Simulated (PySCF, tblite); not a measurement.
# C₄H₁₁GeNSi: geometry, infrared bands and NMR shifts

What infrared bands and NMR shifts should C₄H₁₁GeNSi (`C#C[Si@@](N)([GeH3])CC`) show?

Programs: tblite 0.8.0 and PySCF 2.14.0, with density-fitted response routines of our own. Each step states its level of theory. These are calculated values for one molecule in the gas phase, unless marked as measured. Atoms are numbered from 0 throughout.

### 1 Starting geometry

18 atoms, charge 0, multiplicity 1; geometry from: force field or distance geometry start.

Bonds of the start (Å): C0–C1 1.21, C1–Si2 1.83, Si2–N3 1.78, Si2–Ge4 2.29, Si2–C5 1.86, C5–C6 1.50, C0–H7 1.08, N3–H8 1.01, N3–H9 1.01, Ge4–H10 1.55, Ge4–H11 1.55, Ge4–H12 1.55, C5–H13 1.13, C5–H14 1.11, C6–H15 1.12, C6–H16 1.10, C6–H17 1.10.

### 2 Relaxing the molecule with GFN2-xTB

What the job is given:

```
{"job": {"kind": "relax", "xc": "GFN2-xTB", "basis": "xTB"}, "charge": 0, "multiplicity": 1}
C     -0.643000     2.600300     1.051500
C     -0.271300     1.629900     0.422500
Si     0.306900     0.172000    -0.515800
N      0.364900     0.673200    -2.226000
Ge     2.328400    -0.453900     0.361700
C     -0.871100    -1.252100    -0.279300
C     -1.779200    -0.889000     0.857500
H     -0.970500     3.468900     1.594000
H     -0.364500     1.310700    -2.498400
H      1.288900     0.800200    -2.612400
H      3.363800    -0.685800    -0.771000
H      2.140800    -1.832100     1.047600
H      2.841300     0.550500     1.432100
H     -0.266800    -2.180600    -0.048800
H     -1.441700    -1.367200    -1.223700
H     -2.197700    -1.843700     1.263000
H     -1.201700    -0.381400     1.648500
H     -2.636200    -0.313400     0.485200
```

The run is started by

```sh
$ OMP_NUM_THREADS=1 python probes_run.py task.json out
```

This one command runs all jobs of the session in turn.

Output:

```text
step      E/eV     max force
  0    -562.01766    2.171
  1    -562.18040    3.437
  2    -562.17160    4.241
  3    -562.31738    0.616
  4    -562.35872    0.443
  5    -562.40251    0.763
  6    -562.41812    0.448
  7    -562.44067    0.390
  8    -562.46143    0.498
  9    -562.47838    0.469
 10    -562.48686    0.183
 11    -562.49254    0.162
 12    -562.49838    0.262
 13    -562.50524    0.295
 14    -562.51075    0.213
 15    -562.51438    0.135
 16    -562.51713    0.142
 17    -562.51994    0.171
 18    -562.52327    0.204
 19    -562.52714    0.155
 20    -562.53147    0.189
 21    -562.53633    0.228
 22    -562.54151    0.253
 23    -562.54642    0.240
 24    -562.55050    0.173
 25    -562.55380    0.182
 26    -562.55716    0.181
 27    -562.56095    0.257
 28    -562.56472    0.231
 29    -562.56831    0.158
 30    -562.57186    0.148
 31    -562.57521    0.142
 32    -562.57838    0.191
 33    -562.58148    0.166
 34    -562.58470    0.130
 35    -562.58808    0.161
 36    -562.59077    0.147
 37    -562.59334    0.118
 38    -562.59515    0.106
 39    -562.59686    0.118
 40    -562.59834    0.129
 41    -562.59975    0.104
 42    -562.60089    0.082
 43    -562.60184    0.093
 44    -562.60253    0.083
 45    -562.60341    0.096
 46    -562.60412    0.088
 47    -562.60465    0.059
 48    -562.60501    0.050
 49    -562.60535    0.049
 50    -562.60573    0.057
 51    -562.60620    0.062
 52    -562.60664    0.047
 53    -562.60696    0.042
 54    -562.60721    0.044
 55    -562.60745    0.046
 56    -562.60775    0.056
 57    -562.60813    0.057
 58    -562.60863    0.065
 59    -562.60914    0.084
 60    -562.60960    0.074
 61    -562.60995    0.039
 62    -562.61017    0.032
 63    -562.61035    0.040
 64    -562.61054    0.046
 65    -562.61073    0.032
 66    -562.61089    0.032
 67    -562.61106    0.040
 68    -562.61128    0.066
 69    -562.61155    0.069
 70    -562.61176    0.042
 71    -562.61187    0.022
 72    -562.61194    0.022
 73    -562.61206    0.044
 74    -562.61228    0.062
 75    -562.61261    0.063
 76    -562.61294    0.038
 77    -562.61319    0.036
 78    -562.61346    0.041
 79    -562.61394    0.082
 80    -562.61492    0.128
 81    -562.61656    0.155
 82    -562.61851    0.136
 83    -562.62022    0.153
 84    -562.62114    0.124
 85    -562.62243    0.102
 86    -562.62363    0.096
 87    -562.62546    0.104
 88    -562.62801    0.107
 89    -562.63061    0.092
 90    -562.63177    0.077
 91    -562.62626    0.324
 92    -562.63279    0.062
 93    -562.63337    0.059
 94    -562.62972    0.382
 95    -562.63552    0.043
 96    -562.63643    0.046
 97    -562.63668    0.185
 98    -562.63815    0.060
 99    -562.63864    0.051
100    -562.63938    0.118
101    -562.64003    0.048
102    -562.64035    0.044
103    -562.64094    0.040
104    -562.64130    0.049
105    -562.64176    0.126
106    -562.64212    0.113
107    -562.64259    0.051
108    -562.64322    0.065
109    -562.64377    0.069
110    -562.64466    0.065
111    -562.64547    0.064
112    -562.64667    0.085
113    -562.64807    0.112
114    -562.64945    0.136
115    -562.65071    0.085
116    -562.65182    0.063
117    -562.65242    0.041
118    -562.65259    0.040
119    -562.65286    0.036
120    -562.65303    0.030
121    -562.65321    0.029
122    -562.65339    0.031
123    -562.65359    0.027
124    -562.65381    0.035
125    -562.65402    0.033
126    -562.65420    0.023
127    -562.65433    0.025
128    -562.65446    0.026
129    -562.65461    0.035
130    -562.65481    0.041
131    -562.65504    0.036
132    -562.65527    0.040
133    -562.65546    0.028
134    -562.65559    0.023
135    -562.65569    0.022
136    -562.65578    0.023
137    -562.65588    0.024
138    -562.65601    0.024
139    -562.65616    0.025
140    -562.65628    0.023
141    -562.65635    0.014
142    -562.65639    0.016
143    -562.65643    0.018
144    -562.65648    0.019
145    -562.65655    0.023
146    -562.65663    0.018
147    -562.65669    0.017
148    -562.65675    0.017
149    -562.65679    0.019
150    -562.65683    0.019
151    -562.65687    0.012
152    -562.65689    0.010
153    -562.65690    0.010
```

Step by step: (not every step is listed) (the energy doesn't fall at every step)

| step | energy from step 0 (eV) | largest force (eV/Å) |
| --- | --- | --- |
| 0 | 0.0000 | 2.1711 |
| 1 | -0.1627 | 3.4372 |
| 2 | -0.1539 | 4.2414 |
| 3 | -0.2997 | 0.6160 |
| 4 | -0.3411 | 0.4433 |
| 5 | -0.3849 | 0.7632 |
| 6 | -0.4005 | 0.4484 |
| 7 | -0.4230 | 0.3898 |
| 8 | -0.4438 | 0.4983 |
| 22 | -0.5239 | 0.2532 |
| 36 | -0.5731 | 0.1470 |
| 50 | -0.5881 | 0.0573 |
| 64 | -0.5929 | 0.0462 |
| 78 | -0.5958 | 0.0409 |
| 92 | -0.6151 | 0.0623 |
| 106 | -0.6245 | 0.1130 |
| 120 | -0.6354 | 0.0295 |
| 134 | -0.6379 | 0.0233 |
| 148 | -0.6391 | 0.0173 |
| 149 | -0.6391 | 0.0185 |
| 150 | -0.6392 | 0.0190 |
| 151 | -0.6392 | 0.0121 |
| 152 | -0.6392 | 0.0102 |
| 153 | -0.6392 | 0.0099 |

Distances of close pairs at the start and the end, largest changes first:

| bond | before (Å) | after (Å) | change (Å) |
| --- | --- | --- | --- |
| Si2–N3 | 1.783 | 1.727 | -0.056 |
| Si2–Ge4 | 2.291 | 2.345 | +0.054 |
| Ge4–H12 | 1.555 | 1.501 | -0.053 |
| Ge4–H10 | 1.552 | 1.502 | -0.050 |
| Ge4–H11 | 1.551 | 1.501 | -0.049 |
| Si2–C5 | 1.863 | 1.904 | +0.041 |
| C5–H13 | 1.132 | 1.091 | -0.041 |
| C1–Si2 | 1.828 | 1.866 | +0.039 |

The next job starts from the end point, and lists it.

### 3 Vibrational analysis with GFN2-xTB

What the job is given:

```
{"job": {"kind": "ir", "xc": "GFN2-xTB", "basis": "xTB"}, "charge": 0, "multiplicity": 1}
C     -0.715908     2.893779     0.768009
C     -0.350117     1.876633     0.239716
Si     0.235092     0.298879    -0.566982
N      0.603194     0.442547    -2.248214
Ge     2.197712    -0.413249     0.499900
C     -1.185652    -0.959189    -0.406172
C     -1.512069    -1.249879     1.051334
H     -1.040863     3.782173     1.230795
H     -0.136121     0.651834    -2.899570
H      1.441395     0.933822    -2.514151
H      3.413615    -0.496582    -0.377578
H      2.144250    -1.775333     1.129150
H      2.657492     0.459991     1.631463
H     -0.907980    -1.887435    -0.907689
H     -2.078555    -0.584796    -0.907473
H     -2.299582    -1.996877     1.136925
H     -0.630992    -1.625462     1.572844
H     -1.843668    -0.344538     1.556035
```

Output:

```text
mode    cm-1     km/mol
  1      17.2      0.03
  2      58.4      0.07
  3      72.9      0.39
  4      94.6      0.59
  5     102.2      0.87
  6     151.2      3.06
  7     160.7      1.76
  8     216.9      6.19
  9     240.5      5.12
 10     256.1     14.45
 11     266.3     26.14
 12     315.6     35.80
 13     367.0     43.69
 14     381.2     26.22
 15     389.2     15.40
 16     522.9    171.48
 17     612.2     64.22
 18     676.4     23.42
 19     682.2     24.00
 20     707.6     56.10
 21     740.3    136.71
 22     802.7    635.13
 23     830.1    134.58
 24     885.6      1.75
 25     892.8    145.65
 26     897.2    243.44
 27     976.4     11.45
 28    1018.3      7.64
 29    1080.4      7.07
 30    1239.4      3.87
 31    1284.2      3.95
 32    1419.6      0.53
 33    1481.2      0.55
 34    1505.3      1.32
 35    1512.4      2.53
 36    1517.5     49.28
 37    1922.5    276.24
 38    2015.8    546.85
 39    2018.5    560.94
 40    2194.0     28.72
 41    2971.4     34.81
 42    2985.1     17.19
 43    2994.6     84.71
 44    3014.9     52.86
 45    3028.2     30.71
 46    3344.1      1.74
 47    3465.2      2.74
 48    3501.6      2.78
```

Which atoms move in the most intense modes:

| cm⁻¹ | km/mol | atoms |
| --- | --- | --- |
| 523 | 171.5 | H8 40 %, H9 35 %, N3 23 % |
| 740 | 136.7 | H13 28 %, H14 21 %, C5 16 %, Si2 13 % |
| 803 | 635.1 | H8 23 %, H9 17 %, H11 16 %, H12 15 % |
| 893 | 145.7 | H10 50 %, H11 29 %, H12 18 % |
| 897 | 243.4 | H12 27 %, H11 19 %, N3 19 %, Si2 18 % |
| 1922 | 276.2 | H10 35 %, H11 33 %, H12 31 % |
| 2016 | 546.9 | H10 56 %, H11 40 % |
| 2018 | 560.9 | H12 66 %, H11 26 % |

### 4 Shielding tensors: PBE0/pcSseg-1

Same as in step 3 but for these lines:

```diff
@@ -1,2 +1,2 @@
-{"job": {"kind": "ir", "xc": "GFN2-xTB", "basis": "xTB"}, "charge": 0, "multiplicity": 1}
+{"job": {"kind": "nmr", "xc": "PBE0", "basis": "pcSseg-1"}, "charge": 0, "multiplicity": 1}
 C     -0.715908     2.893779     0.768009
```

Method: GIAO PBE0/pcSseg-1 NMR shielding, non-relativistic, gas phase.

Output:

```text
coarse grid: 66864 points
cycle   1  E = -2579.2546723510  dE = -1.136e-01  |g| = 9.941e-01  |ddm| = 3.948e+00
cycle   2  E = -2579.2141841433  dE =  4.049e-02  |g| = 1.035e+00  |ddm| = 1.343e+00
cycle   3  E = -2579.3621514214  dE = -1.480e-01  |g| = 1.464e-01  |ddm| = 8.004e-01
cycle   4  E = -2579.3649701539  dE = -2.819e-03  |g| = 9.398e-02  |ddm| = 1.689e-01
cycle   5  E = -2579.3670553152  dE = -2.085e-03  |g| = 2.184e-02  |ddm| = 7.413e-02
cycle   6  E = -2579.3671681937  dE = -1.129e-04  |g| = 4.610e-03  |ddm| = 2.021e-02
cycle   7  E = -2579.3671729039  dE = -4.710e-06  |g| = 1.107e-03  |ddm| = 5.273e-03
final grid: 139880 points
cycle   8  E = -2579.3672313703  dE =  4.098e-08  |g| = 1.399e-03  |ddm| = 3.208e-03
cycle   9  E = -2579.3672310903  dE =  2.800e-07  |g| = 1.881e-03  |ddm| = 2.640e-03
cycle  10  E = -2579.3672317439  dE = -6.537e-07  |g| = 1.320e-04  |ddm| = 1.466e-03
cycle  11  E = -2579.3672317479  dE = -3.999e-09  |g| = 3.667e-05  |ddm| = 1.414e-04
cycle  12  E = -2579.3672317482  dE = -2.447e-10  |g| = 1.338e-05  |ddm| = 3.265e-05
converged SCF energy = -2579.3672317482

GIAO shielding tensors (ppm)
atom      isotropic    diamagn.    paramagn.     s11        s22        s33       span
  0 C       84.380     261.262    -176.883      5.283     10.448    237.408    232.125
  1 C       92.674     263.249    -170.575     -9.403     -4.529    291.953    301.356
  2 Si     374.961     879.182    -504.221    328.611    366.993    429.280    100.669
  3 N      242.909     315.147     -72.238    216.631    252.309    259.787     43.156
  4 Ge    1704.907    2757.468   -1052.561   1659.363   1697.108   1758.250     98.887
  5 C      172.903     253.843     -80.941    164.066    175.125    179.517     15.451
  6 C      177.425     247.667     -70.242    170.598    174.505    187.172     16.574
  7 H       29.619      33.699      -4.079     24.549     24.778     39.532     14.983
  8 H       31.132      29.766       1.366     23.683     27.189     42.523     18.840
  9 H       31.086      29.640       1.446     23.340     28.057     41.860     18.521
 10 H       28.689      29.543      -0.853     21.905     23.238     40.926     19.020
 11 H       28.530      29.948      -1.418     21.462     23.978     40.149     18.687
 12 H       28.619      29.742      -1.123     21.872     23.446     40.539     18.667
 13 H       30.835      31.609      -0.773     26.687     29.076     36.742     10.055
 14 H       30.697      31.383      -0.686     26.321     29.203     36.567     10.246
 15 H       30.358      28.377       1.981     25.163     27.283     38.628     13.465
 16 H       30.728      31.061      -0.333     24.972     31.313     35.898     10.926
 17 H       30.494      30.674      -0.180     25.613     29.820     36.048     10.435
```

Wall time 78 s (1 thread of Arm Neoverse N1, shared host); peak memory 1 GiB.

The references, computed at this level on geometries of the same kind, shield at (ppm): ¹H TMS 31.72, ¹³C TMS 186.9, ²⁹Si TMS 349.2, ¹⁵N NH3 267.7, ⁷³Ge GeMe4 1331. Their shielding less the atom's gives the shift. The references are single molecules in the gas phase, so shifts against H2O, NH3, PH3, H3PO4 or CFCl3 are not on the usual liquid scales and can be off by tens of ppm. Atoms listed in one row are averaged.

| atoms | environment | σ (ppm) | δ (ppm) |
| --- | --- | --- | --- |
| C0 | terminal alkyne carbon | 84.4 | 102.5 |
| C1 | alkyne carbon | 92.7 | 94.3 |
| C5 | sp3 CH2 bonded to Si | 172.9 | 14.0 |
| C6 | methyl carbon | 177.4 | 9.5 |
| H10, H11, H12 | hydrogen on a germanium bonded to Si | 28.61 | 3.10 |
| H7 | hydrogen on a terminal alkyne carbon | 29.62 | 2.10 |
| H15, H16, H17 | hydrogen on a methyl carbon | 30.53 | 1.19 |
| H14 | hydrogen on an sp3 CH2 bonded to Si | 30.70 | 1.02 |
| H13 | hydrogen on an sp3 CH2 bonded to Si | 30.84 | 0.88 |
| H8, H9 | hydrogen on a nitrogen bonded to Si | 31.11 | 0.61 |
| Si2 | silicon bonded to 2 C, Ge, N | 375.0 | -25.8 |
| N3 | nitrogen bonded to Si, 2 H | 242.9 | 24.8 |
| Ge4 | germanium bonded to Si, 3 H | 1705 | -374 |

Charges from the same density, by scheme (e):

| atoms | Mulliken | IAO | Hirshfeld | ESP fit |
| --- | --- | --- | --- | --- |
| C0 | -0.25 | -0.20 | -0.09 | -0.29 |
| C1 | -0.16 | -0.35 | -0.16 | -0.29 |
| Si2 | 1.01 | 0.94 | 0.36 | 0.75 |
| N3 | -0.62 | -0.83 | -0.31 | -1.15 |
| Ge4 | -0.22 | 0.15 | 0.19 | 0.03 |
| C5 | -0.57 | -0.53 | -0.16 | -0.08 |
| C6 | -0.30 | -0.41 | -0.12 | -0.28 |

Mayer bond orders: C0–C1 2.57, C1–Si2 0.81, Si2–N3 1.08, Si2–Ge4 0.86, Si2–C5 0.92, C5–C6 1.05.

### 5 Results

| quantity | value |
| --- | --- |
| strongest single infrared mode (GFN2-xTB) | 803 cm⁻¹, 635 km/mol |
| zero-point energy (GFN2-xTB) | 82.7 kcal/mol |
| ¹³C shifts against TMS (PBE0/pcSseg-1) | 102.5, 94.3, 14.0, 9.5 ppm |
| ¹H shifts against TMS (PBE0/pcSseg-1, means over atoms taken as alike) | 3.10, 2.10, 1.19, 1.02, 0.88, 0.61 ppm |
| ²⁹Si shifts against TMS (PBE0/pcSseg-1) | -25.8 ppm |
| ¹⁵N shifts against NH3 (PBE0/pcSseg-1) | 24.8 ppm |
| ⁷³Ge shifts against GeMe4 (PBE0/pcSseg-1) | -374 ppm |

**Reading.** Over 153 steps the energy fell by 0.639 eV; of the close pairs, Si2–N3 changed most, 1.783 to 1.727 Å. No mode is imaginary among the 48: a minimum at this level. The strongest single mode, at 803 cm⁻¹, has its largest shares on H8, H9, H11 and H12 (the list is cut at 4 atoms). GFN2-xTB is a fitted tight-binding method: band positions and strengths are rough. Its intensities can rank the bands wrongly. At PBE0/pcSseg-1: Shielding is most anisotropic at C1 (span 301 ppm, paramagnetic term -171 ppm). Spin-orbit coupling is left out, which matters for shieldings and couplings at and beside the heavy atoms.
